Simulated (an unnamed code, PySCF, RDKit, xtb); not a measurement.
**Solving CH2AgBrGe, step by step**

Task: start from the formula CH2AgBrGe, draw up candidate structures, narrow them down in stages, and characterise the one that lies lowest at 298.15 K.

The funnel: GFN2-xTB relaxations, single points with a density functional, relaxations at PBE0-D3(BJ)/def2-SVP, harmonic vibrations, and a last energy at a higher level. All values are calculated.

6 further runs of the same task are left out: 6 set aside as unsound or not needed.

**1. Drawing up candidates**

A program enumerates the bonding patterns with one Lewis structure each (two rings at most, one unusual centre or charged pair), with their diastereomers. O–O, O–halogen and N–halogen bonds and N–N–N chains are not drawn. That gives 25 candidates.

c005 Br[CH2][Ge][Ag]; c048 Br/[CH]=[Ge+]\[AgH-]; c061 Br/[CH]=[GeH]/[Ag]; c068 [Br][Ge@@H]1[CH+][Ag-]1; c073 Br[C@@H]1[GeH+][Ag-]1; c151 Br[CH2][Ge][Ag] (triplet); c167 [Br][Ge+]1[CH2][Ag-]1; c171 [Br]/[GeH]=[CH]/[Ag]; c203 [Br][Ge][CH2][Ag] (triplet); c230 [CH2]=[Ge]([Br])[Ag]; c235 [Br]/[GeH]=[CH]\[Ag]; c340 [CH2]=[Ge+][Ag-][Br]; c456 [CH+]=[Ge@H-]([Br])[Ag]; c500 [Br][GeH2][C][Ag]; c526 [Br][GeH2][C][Ag] (triplet); c604 Br[C][GeH2][Ag]; c608 Br/[CH]=[Ge+]/[AgH-]; c671 [GeH][C@H](Br)[Ag]; c690 [Br][Ge][CH2][Ag]; c703 [GeH2]=[C+][Ag-][Br]; c722 Br[C][GeH2][Ag] (triplet); c779 [GeH][C@H](Br)[Ag] (triplet); c925 Br/[CH]=[GeH]\[Ag]; c955 Br[C+]1[GeH2][Ag-]1; c961 [GeH2]=[C](Br)[Ag].

Candidates are built by distance geometry, with a force field where one applies, in up to four conformers (letters a to d). 10 starts with atoms placed at random are added, to find patterns that the rules miss.

**2. Search with GFN2-xTB**

All 46 starts are relaxed the same way. One of them, c151a (enumerated, embedded by distance geometry and UFF), in full:

The input, start.xyz:

```xyz
6
c151a
C      0.214558     2.260803     1.180026
Ag     3.933309     1.371612    -0.320752
Br    -1.641549     1.706783     1.159694
Ge     1.256283     1.073178     0.048517
H      0.303084     3.321333     0.781497
H      0.599371     2.233770     2.208712
```

Launch:

```
$ xtb start.xyz --gfn 2 --opt --uhf 2
```

Output (excerpt; [...] marks lines left out):

```text
* xtb version 6.7.1
[...]
          :  # basis functions                  36          :
[...]
          :  # electrons                        28          :
[...]
          :  Hamiltonian                  GFN2-xTB          :
[...]
          :  net charge                          0          :
          :  unpaired electrons                  2          :
[...]
   *** convergence criteria satisfied after 22 iterations ***
[...]
   *** GEOMETRY OPTIMIZATION CONVERGED AFTER 7 ITERATIONS ***
[...]
   *** convergence criteria satisfied after 3 iterations ***
[...]
         ::                     SUMMARY                     ::
         :::::::::::::::::::::::::::::::::::::::::::::::::::::
         :: total energy             -12.985912705750 Eh    ::
         :: gradient norm              0.000339861069 Eh/a0 ::
         :: HOMO-LUMO gap              2.125582525851 eV    ::
         ::.................................................::
         :: SCC energy               -13.035523208097 Eh    ::
         :: -> isotropic ES            0.003771637358 Eh    ::
         :: -> anisotropic ES          0.000843727114 Eh    ::
         :: -> anisotropic XC         -0.018383131729 Eh    ::
         :: -> dispersion             -0.004789369472 Eh    ::
         :: repulsion energy           0.049610502346 Eh    ::
         :: add. restraining           0.000000000000 Eh    ::
         :: total charge               0.000000000019 e     ::
         :::::::::::::::::::::::::::::::::::::::::::::::::::::
[...]
        15        1.0000           -0.2955462              -8.0422 (HOMO)
        16                         -0.2174324              -5.9166 (LUMO)
[...]
     #   Z          covCN         q      C6AA      α(0)
     1   6          3.631    -0.048    21.852     6.730
     2  47          0.945     0.052   259.131    33.345
     3  35          1.105    -0.187   190.248    22.239
     4  32          2.001     0.090   254.182    33.260
     5   1          0.926     0.046     2.364     2.404
     6   1          0.926     0.047     2.363     2.404
[...]
     #   Z sym  total        # sym  WBO       # sym  WBO       # sym  WBO
 ---------------------------------------------------------------------------
     1   6      3.894 --     3      0.966     6      0.962     5      0.962
                             4      0.901     2      0.103
     2  47      1.440 --     4      1.327     1      0.103
     3  35      1.052 --     1      0.966
     4  32      2.350 --     2      1.327     1      0.901
     5   1      0.998 --     1      0.962
     6   1      0.998 --     1      0.962
 ---------------------------------------------------------------------------
[...]
molecular dipole:
                 x           y           z       tot (Debye)
 q only:        1.191      -0.013      -0.266
   full:        3.092       0.572      -0.251       8.019
molecular quadrupole (traceless):
[...]
          | TOTAL ENERGY              -12.985912705750 Eh   |
          | GRADIENT NORM               0.000339861069 Eh/α |
          | HOMO-LUMO GAP               2.125582525851 eV   |
           -------------------------------------------------
[...]
```

**3. The minima found**

45 of the 46 relaxations converged; 14 ended on a minimum already found. 31 distinct structures remain, the lowest 22 here:

| label | start | SMILES after | spin | energy (kcal/mol) | note |
| --- | --- | --- | --- | --- | --- |
| c690b | drawn | [Br][Ge][CH2][Ag] ‡ | singlet | 0.0 |  |
| c690a | drawn | [Br][Ge][CH2][Ag] | singlet | 5.9 |  |
| c118 | random and drawn | [Br][Ag]1[CH2][Ge]1 ‡ | singlet | 9.3 |  |
| c230a | drawn | [CH2]=[Ge]([Br])[Ag] | singlet | 18.5 |  |
| c009 | random | [CH]1[Ge][Br][AgH]1 ‡ | singlet | 19.4 |  |
| c649 | random | [Ge][CH]1[Br][AgH]1 ‡ | singlet | 28.9 |  |
| c048a | drawn | Br[CH2][Ge][Ag] | singlet | 39.3 | bonds changed |
| c226 | random | [Ge][CH][AgH][Br] ‡ | singlet | 41.2 |  |
| c779b | drawn | [CH]1[Ge][Br][AgH]1 ‡ | triplet | 44.8 | bonds changed |
| c073a | drawn | [Br][CH]1[GeH][Ag]1 ‡ | singlet | 50.0 |  |
| c703a | drawn and random | [Br][CH]1[GeH][Ag]1 ‡ | singlet | 50.5 | bonds changed |
| c235a | drawn | [Br]/[GeH]=[CH]\[Ag] | singlet | 50.8 |  |
| c456a | drawn | [Br][GeH][CH][Ag] ‡ | singlet | 52.4 | bonds changed |
| c671a | drawn | [Ag][CH]1[GeH][Br]1 ‡ | singlet | 53.6 | bonds changed |
| c925a | drawn | Br/[CH]=[GeH]\[Ag] | singlet | 54.5 |  |
| c061a | drawn | Br/[CH]=[GeH]/[Ag] | singlet | 56.9 |  |
| c203b | drawn | [Br][Ag]1[CH2][Ge]1 ‡ | triplet | 58.8 | bonds changed |
| c203c | drawn | [Br][Ge]1[CH2][Ag]1 ‡ | triplet | 60.5 | bonds changed |
| c203a | drawn | [Br][Ge]1[CH2][Ag]1 ‡ | triplet | 60.5 | bonds changed |
| c986 | random | [BrH].[CH]1[Ge][Ag]1 ‡ | singlet | 66.8 | fell apart |
| c151a | drawn | Br[CH2][Ge][Ag] | triplet | 73.0 |  |
| c779a | drawn | [GeH][CH][Ag][Br] ‡ | triplet | 79.5 | bonds changed |

‡ marks the bonded skeleton alone, with all bonds drawn single: no Lewis structure was assigned that passes a check against the bond lengths.

GFN2-xTB has no spin polarisation, so it can't rank spin states and is rough for open shells.

**4. Single points on the low minima**

A choice of the minima (the low ones first, few conformers of a pattern, up to a cap) and the lowest that fell apart get a single point at r2SCAN-D4/def2-SVP on the tight-binding geometry, and one at HF/STO-3G for comparison. The lowest singlets are also tried as triplets at the same geometry (label ending in t). The first, c690b:

The input, input.yaml:

```yaml
crystal:
  periodic: [false, false, false]
  atoms:
    - {symbol: C, position_ang: [2.450971, 2.280110, -2.167705]}
    - {symbol: Ag, position_ang: [2.883989, 1.867722, -4.239307]}
    - {symbol: Br, position_ang: [-0.730969, 1.801668, -2.735374]}
    - {symbol: Ge, position_ang: [0.898867, 3.490447, -2.376323]}
    - {symbol: H, position_ang: [2.290828, 1.296207, -1.711841]}
    - {symbol: H, position_ang: [3.324161, 2.764323, -1.715518]}
basis:
  gaussian:
    orbitals: def2-SVP
hamiltonian:
  xc: r2scan
  dispersion: d4
scf:
  lower_state_search: "off"
```

Launch:

```
$ dft run input.yaml --threads 2 --pin off --max-ram 4350MiB --events-out events.jsonl --progress --plain --runs-dir runs
```

Output (excerpt; [...] marks lines left out):

```text
Warning: RAYON_NUM_THREADS=2 ignored (pool sized by the plan → 2); use --threads N
Functional definition: r2SCAN
  name "r2SCAN"
[...]
1252 factors; their error is unknown
[...]
mean field -131617.64525522 eV, -4836.8592494852 hartree, gradient 2.9e-6 eV, S^2 0.000000; 0 other end points of the search recorded, 0 dependent functions left out
reference -131617.64526959 eV, -4836.8592500133 hartree; 47, 47 occupied and 72, 72 virtual orbitals, 1252 factors
Total energy: -131617.69033867 eV, -4836.8609062714 hartree
Checks for a lower state left out: stability, starts, cluster_reference, orbital_swaps, neighbouring_geometries, increment
```

It took 3 s on 2 threads of Arm Neoverse V1, shared host.

Relative energies in kcal/mol, each column from its lowest structure that stays in one piece:

| label | SMILES | spin | GFN2-xTB | HF/STO-3G | r2SCAN-D4/def2-SVP |
| --- | --- | --- | --- | --- | --- |
| c118 | [Br][Ag]1[CH2][Ge]1 ‡ | singlet | 9.3 | 0.0 | 0.0 |
| c690b | [Br][Ge][CH2][Ag] ‡ | singlet | 0.0 | 37.4 | 0.2 |
| c230a | [CH2]=[Ge]([Br])[Ag] | singlet | 18.5 | 50.7 | 8.8 |
| c690a | [Br][Ge][CH2][Ag] | singlet | 5.9 | 47.9 | 12.0 |
| c230at | [CH2]=[Ge]([Br])[Ag] | triplet | – | – | 39.8 |
| c118t | [Br][Ag]1[CH2][Ge]1 ‡ | triplet | – | – | 44.8 |
| c690bt | [Br][Ge][CH2][Ag] ‡ | triplet | – | – | 45.6 |
| c009 | [CH]1[Ge][Br][AgH]1 ‡ | singlet | 19.4 | 32.1 | 50.3 |
| c986 | [BrH].[CH]1[Ge][Ag]1 ‡ | singlet | 66.8 | 113.5 | 51.5 |
| c649 | [Ge][CH]1[Br][AgH]1 ‡ | singlet | 28.9 | 68.4 | 60.9 |
| c779b | [CH]1[Ge][Br][AgH]1 ‡ | triplet | 44.8 | 15.1 | 65.9 |

‡ marks the bonded skeleton alone, with all bonds drawn single: no Lewis structure was assigned that passes a check against the bond lengths.

**5. Third filter: density-functional geometries**

4 candidates are relaxed at PBE0-D3(BJ)/def2-SVP (chosen among the lowest in one piece). The first, c118:

The input, input.yaml:

```yaml
crystal:
  periodic: [false, false, false]
  atoms:
    - {symbol: C, position_ang: [-0.906703, 0.871718, 1.502629]}
    - {symbol: Ag, position_ang: [0.385679, -0.331141, 0.108670]}
    - {symbol: Br, position_ang: [1.575678, -1.884948, -1.230879]}
    - {symbol: Ge, position_ang: [0.021565, 2.295210, 0.770338]}
    - {symbol: H, position_ang: [-1.940013, 0.663360, 1.230331]}
    - {symbol: H, position_ang: [-0.701246, 0.513131, 2.509551]}
basis:
  gaussian: {orbitals: def2-SVP}
hamiltonian: {xc: pbe0, dispersion: d3bj}
scf: {lower_state_search: "off"}
relax: {f_tol: 0.003}
```

Launch:

```
$ dft run input.yaml --threads 2 --pin off --max-ram 4350MiB --events-out events.jsonl --progress --plain --runs-dir runs
```

Output (excerpt; [...] marks lines left out):

```text
Warning: RAYON_NUM_THREADS=2 ignored (pool sized by the plan → 2); use --threads N
[...]
Functional definition: PBE0
  name "PBE0"
[...]
1312 factors; integrals over basis functions are off by at most 3.5e-4 eV
[...]
mean field -131600.51836685 eV, -4836.2298479466 hartree, gradient 3.8e-6 eV, S^2 0.000000; 0 other end points of the search recorded, 0 dependent functions left out
[...]
reference -131600.51840066 eV, -4836.2298491890 hartree; 47, 47 occupied and 72, 72 virtual orbitals, 1312 factors
relax step   1: F+E_penalty+E_count = -131600.68725666 eV  Δ(F+E_penalty+E_count) = +0.000e0 eV  max|allowed force component| = 7.402e-1 eV/Å  Δτ_max = 0.0000 Å  (17 SCF iters, accepted)
[...]
relax step   7: F+E_penalty+E_count = -131600.73439640 eV  Δ(F+E_penalty+E_count) = +3.619e-4 eV  max|allowed force component| = 1.109e-1 eV/Å  Δτ_max = 0.0108 Å  (22 SCF iters, rejected (line search))
[...]
relax step   8: F+E_penalty+E_count = -131600.73479993 eV  Δ(F+E_penalty+E_count) = -4.166e-5 eV  max|allowed force component| = 1.406e-3 eV/Å  Δτ_max = 0.0050 Å  (14 SCF iters, accepted)
Total energy: -131600.73483366 eV, -4836.2378029552 hartree
Atom 0 at    -0.918775     0.874420     1.514404 Å, force     0.000195    -0.000670    -0.000468 eV/Å
Atom 1 at     0.354128    -0.302604     0.141301 Å, force    -0.000357    -0.000071     0.000283 eV/Å
Atom 2 at     1.590074    -1.851094    -1.239832 Å, force     0.000202     0.000130    -0.000168 eV/Å
Atom 3 at     0.059603     2.227160     0.725583 Å, force     0.001293     0.001406    -0.000987 eV/Å
Atom 4 at    -1.959814     0.667120     1.219801 Å, force    -0.000063    -0.000521     0.001286 eV/Å
Atom 5 at    -0.690255     0.512328     2.529383 Å, force    -0.001269    -0.000274     0.000054 eV/Å
Dipole moment:    -0.674240     1.150469     0.789549 e Å
Checks for a lower state left out: stability, starts, cluster_reference, orbital_swaps, neighbouring_geometries, increment
```

It took 30 s on 2 threads of Arm Neoverse V1, shared host.

Energy change by step (eV): 0.0000, -0.0431, -0.0463, -0.0473, -0.0473, -0.0475, -0.0471, -0.0475.

After the run. Bond lengths: C1–Ag2 2.212 Å, Ag2–Br3 2.415 Å, C1–Ge4 1.846 Å, Ag2–Ge4 2.613 Å, C1–H5 1.102 Å, C1–H6 1.102 Å. Angles: C1–Ag2–Br3 172.2°, C1–Ag2–Ge4 44.0°, Br3–Ag2–Ge4 143.7°, Ag2–C1–Ge4 79.6°, C1–Ge4–Ag2 56.4°, Ag2–C1–H5 106.1°, Ag2–C1–H6 106.1°, Ge4–C1–H5 121.6°, Ge4–C1–H6 121.6°, H5–C1–H6 112.4°.

**6. After refinement**

| label | spin | r2SCAN-D4/def2-SVP (kcal/mol) | PBE0-D3(BJ)/def2-SVP, relaxed (kcal/mol) | time | note |
| --- | --- | --- | --- | --- | --- |
| c690a | singlet | 12.0 | 0.0 | 80 s | same minimum as c690b |
| c690b | singlet | 0.2 | 0.0 | 33 s | rearranged to [Br][Ge]1[CH2][Ag]1 ‡ |
| c118 | singlet | 0.0 | 3.8 | 30 s |  |
| c230a | singlet | 8.8 | 9.2 | 41 s |  |

‡ marks the bonded skeleton alone, with all bonds drawn single: no Lewis structure was assigned that passes a check against the bond lengths.

c690a: Bond lengths: C1–Ag2 2.162 Å, C1–Ge4 1.927 Å, Ag2–Ge4 2.820 Å, Br3–Ge4 2.413 Å, C1–H5 1.101 Å, C1–H6 1.101 Å. Angles: C1–Ag2–Ge4 43.0°, Ag2–C1–Ge4 87.0°, C1–Ge4–Ag2 50.0°, C1–Ge4–Br3 97.4°, Ag2–Ge4–Br3 88.1°, Ag2–C1–H5 103.8°, Ag2–C1–H6 106.8°, Ge4–C1–H5 122.8°, Ge4–C1–H6 116.9°, H5–C1–H6 113.1°.

c690b: Bond lengths: C1–Ag2 2.162 Å, C1–Ge4 1.927 Å, Ag2–Ge4 2.820 Å, Br3–Ge4 2.413 Å, C1–H5 1.101 Å, C1–H6 1.101 Å. Angles: C1–Ag2–Ge4 43.0°, Ag2–C1–Ge4 87.0°, C1–Ge4–Ag2 50.0°, C1–Ge4–Br3 97.4°, Ag2–Ge4–Br3 88.1°, Ag2–C1–H5 103.8°, Ag2–C1–H6 106.8°, Ge4–C1–H5 122.8°, Ge4–C1–H6 116.9°, H5–C1–H6 113.1°.

c118: Bond lengths: C1–Ag2 2.212 Å, Ag2–Br3 2.415 Å, C1–Ge4 1.846 Å, Ag2–Ge4 2.613 Å, C1–H5 1.102 Å, C1–H6 1.102 Å. Angles: C1–Ag2–Br3 172.2°, C1–Ag2–Ge4 44.0°, Br3–Ag2–Ge4 143.7°, Ag2–C1–Ge4 79.6°, C1–Ge4–Ag2 56.4°, Ag2–C1–H5 106.1°, Ag2–C1–H6 106.1°, Ge4–C1–H5 121.6°, Ge4–C1–H6 121.6°, H5–C1–H6 112.4°.

c230a: Bond lengths: C1–Ge4 1.780 Å, Ag2–Ge4 2.432 Å, Br3–Ge4 2.334 Å, C1–H5 1.093 Å, C1–H6 1.093 Å. Angles: C1–Ge4–Ag2 133.0°, C1–Ge4–Br3 114.1°, Ag2–Ge4–Br3 112.9°, Ge4–C1–H5 121.9°, Ge4–C1–H6 119.6°, H5–C1–H6 118.5°.

**7. Vibrations and thermal terms**

The lowest few in one piece go on as finalists. Harmonic vibrations at PBE0-D3(BJ)/def2-SVP test each finalist and give the zero-point energy and the thermal terms. The first, c690b:

The input, input.yaml:

```yaml
crystal:
  periodic: [false, false, false]
  atoms:
    - {symbol: C, position_ang: [2.454645, 2.283965, -2.067206]}
    - {symbol: Ag, position_ang: [2.673840, 1.963972, -4.194488]}
    - {symbol: Br, position_ang: [-0.694334, 1.764357, -2.804901]}
    - {symbol: Ge, position_ang: [0.991940, 3.462373, -2.497577]}
    - {symbol: H, position_ang: [2.304415, 1.271119, -1.663519]}
    - {symbol: H, position_ang: [3.387340, 2.754691, -1.718377]}
basis:
  gaussian:
    orbitals: def2-SVP
scf:
  lower_state_search: off
phonons: {}
hamiltonian:
  xc: pbe0
  dispersion: d3bj
magnetization:
  spin_polarized: false
  initial_magnetization: 0
```

Launch:

```
$ dft run input.yaml --threads 2 --pin off --max-ram 4350MiB --events-out events.jsonl --progress --plain --runs-dir runs
```

Output (excerpt; [...] marks lines left out):

```text
Warning: RAYON_NUM_THREADS=2 ignored (pool sized by the plan → 2); use --threads N
[... 2 set-up lines as earlier in the session ...]
[...]
1311 factors; integrals over basis functions are off by at most 3.2e-4 eV
[...]
mean field -131600.70928611 eV, -4836.2368641000 hartree, gradient 5.5e-6 eV, S^2 0.000000; 0 other end points of the search recorded, 0 dependent functions left out
[...]
reference -131600.70932037 eV, -4836.2368653590 hartree; 47, 47 occupied and 72, 72 virtual orbitals, 1311 factors
[...]
1311 factors; integrals over basis functions are off by at most 3.3e-4 eV
mean field -131600.70917496 eV, -4836.2368600153 hartree, gradient 3.0e-6 eV, S^2 0.000000; 0 other end points of the search recorded, 0 dependent functions left out
[...]
reference -131600.70920922 eV, -4836.2368612743 hartree; 47, 47 occupied and 72, 72 virtual orbitals, 1311 factors
[...]
reference -131600.70929634 eV, -4836.2368644758 hartree; 47, 47 occupied and 72, 72 virtual orbitals, 1311 factors
Total energy: -131600.89927797 eV, -4836.2438461721 hartree
Atom 0 at     2.454645     2.283965    -2.067206 Å, force     0.000146     0.000438    -0.000301 eV/Å
Atom 1 at     2.673840     1.963972    -4.194488 Å, force     0.000178    -0.000052    -0.000063 eV/Å
Atom 2 at    -0.694334     1.764357    -2.804901 Å, force    -0.000241     0.000142     0.000078 eV/Å
Atom 3 at     0.991940     3.462373    -2.497577 Å, force    -0.000300    -0.000168    -0.000044 eV/Å
Atom 4 at     2.304415     1.271119    -1.663519 Å, force    -0.000180    -0.000583     0.000108 eV/Å
Atom 5 at     3.387340     2.754691    -1.718377 Å, force     0.000396     0.000223     0.000220 eV/Å
Dipole moment:     0.858743    -0.101806    -0.465780 e Å
Vibrations: 33.86 95.50 183.73 255.48 383.88 620.20 659.67 767.39 855.14 1345.99 3089.51 3197.11 cm⁻¹, zero-point energy 0.712132 eV
Checks for a lower state left out: stability, starts, cluster_reference, orbital_swaps, neighbouring_geometries, increment
```

Wall time 1.9 min (2 threads of Arm Neoverse V1, shared host).

**8. Zero-point energy and free-energy terms**

At 298.15 K and 1 atm, ideal gas, rigid rotor and harmonic oscillator:

| label | SMILES | spin | point group | lowest mode (cm⁻¹) | zero-point (kcal/mol) | G − E (kcal/mol) |
| --- | --- | --- | --- | --- | --- | --- |
| c690b | [Br][Ge]1[CH2][Ag]1 ‡ | singlet | C1 | 34 | 16.4 | -5.7 |
| c118 | [Br][Ag]1[CH2][Ge]1 ‡ | singlet | Cs | 43 | 15.7 | -6.0 |
| c230a | [CH2]=[Ge]([Br])[Ag] | singlet | Cs | 61 | 16.1 | -5.7 |

Chiral structures get −RT ln 2 for their mirror image.

‡ marks the bonded skeleton alone, with all bonds drawn single: no Lewis structure was assigned that passes a check against the bond lengths.

**9. Energies at the top level**

Each finalist gets a single point at CCSD(T)/def2-SVP + MP2/def2-TZVPP - MP2/def2-SVP.

c690b, CCSD(T)/def2-SVP:

input.yaml, as its differences from that of step 7:

```diff
@@ -10,12 +10,3 @@
 basis:
-  gaussian:
-    orbitals: def2-SVP
-scf:
-  lower_state_search: off
-phonons: {}
-hamiltonian:
-  xc: pbe0
-  dispersion: d3bj
-magnetization:
-  spin_polarized: false
-  initial_magnetization: 0
+  gaussian: {orbitals: def2-SVP}
+correlation: {method: ccsd_t, frozen_orbitals: {Ge: 9, C: 1, Br: 9, Ag: 0, H: 0}}
```

Launch:

```
$ dft run input.yaml --threads 2 --pin off --max-ram 4350MiB --events-out events.jsonl --progress --plain --runs-dir runs
```

Output (excerpt; [...] marks lines left out):

```text
Warning: RAYON_NUM_THREADS=2 ignored (pool sized by the plan → 2); use --threads N
Functional definition: HF
  name "HF"
[...]
1200 factors; integrals over basis functions are off by at most 8.9e-4 eV
[...]
mean field -131493.77548332 eV, -4832.3071193297 hartree, gradient 1.8e-6 eV, S^2 0.000000; 1 other end points of the search recorded, 0 dependent functions left out
19 core orbitals not correlated: weight in the atoms' cores, before any rotation towards them, 1.000 or more for the frozen orbitals, at most 0.000 for the correlated occupied ones
reference -131493.77548332 eV, -4832.3071193297 hartree; 28, 28 occupied and 72, 72 virtual orbitals, 1200 factors
second order -25.39039400 eV of doubles, -0.00000000 eV of singles
cycle   1  -24.37030347 eV  change     1.0e0 eV  update   1.3e-1
[...]
cycle  10  -25.12698098 eV  change    6.5e-6 eV  update   6.9e-5
perturbative correction -0.83608732 eV, -0.0307256421 hartree
Total energy: -131519.73855161 eV, -4833.2612444911 hartree
```

It took 33 s on 2 threads of Arm Neoverse V1, shared host; peak memory 0.72 GiB.

**10. c690b at MP2/def2-TZVPP**

input.yaml, as its differences from that of step 9:

```diff
@@ -10,3 +10,6 @@
 basis:
-  gaussian: {orbitals: def2-SVP}
-correlation: {method: ccsd_t, frozen_orbitals: {Ge: 9, C: 1, Br: 9, Ag: 0, H: 0}}
+  gaussian:
+    orbitals: def2-TZVPP
+correlation:
+  method: mp2
+  frozen_orbitals: {Ge: 9, C: 1, Br: 9, Ag: 0, H: 0}
```

Launch:

```
$ dft run input.yaml --threads 2 --pin off --max-ram 4350MiB --events-out events.jsonl --progress --plain --runs-dir runs
```

Output:

```text
Warning: RAYON_NUM_THREADS=2 ignored (pool sized by the plan → 2); use --threads N
[... 2 set-up lines as earlier in the session ...]
  exchange = exact_x
  correlation = 0
1386 factors; integrals over basis functions are off by at most 1.2e-3 eV
mean field evaluation 1: about -131508.0848 eV, gradient 3.8e1 eV
mean field evaluation 2: about -131508.3011 eV, gradient 3.8e1 eV
mean field evaluation 4: about -131511.5980 eV, gradient 3.5e0 eV
mean field evaluation 8: about -131511.6997 eV, gradient 6.0e-1 eV
mean field evaluation 16: about -131511.7056 eV, gradient 2.7e-6 eV
mean field -131511.70564469 eV, -4832.9660406066 hartree, gradient 2.7e-6 eV, S^2 0.000000; 0 other end points of the search recorded, 0 dependent functions left out
19 core orbitals not correlated: weight in the atoms' cores, before any rotation towards them, 1.000 or more for the frozen orbitals, at most 0.000 for the correlated occupied ones
reference -131511.70564469 eV, -4832.9660406066 hartree; 28, 28 occupied and 164, 164 virtual orbitals, 1386 factors
second order -37.23544147 eV of doubles, -0.00000000 eV of singles
Total energy: -131548.94108616 eV, -4834.3344178416 hartree
```

It took 7.8 s on 2 threads of Arm Neoverse V1, shared host; peak memory 0.57 GiB.

[end of part 1 of 2]
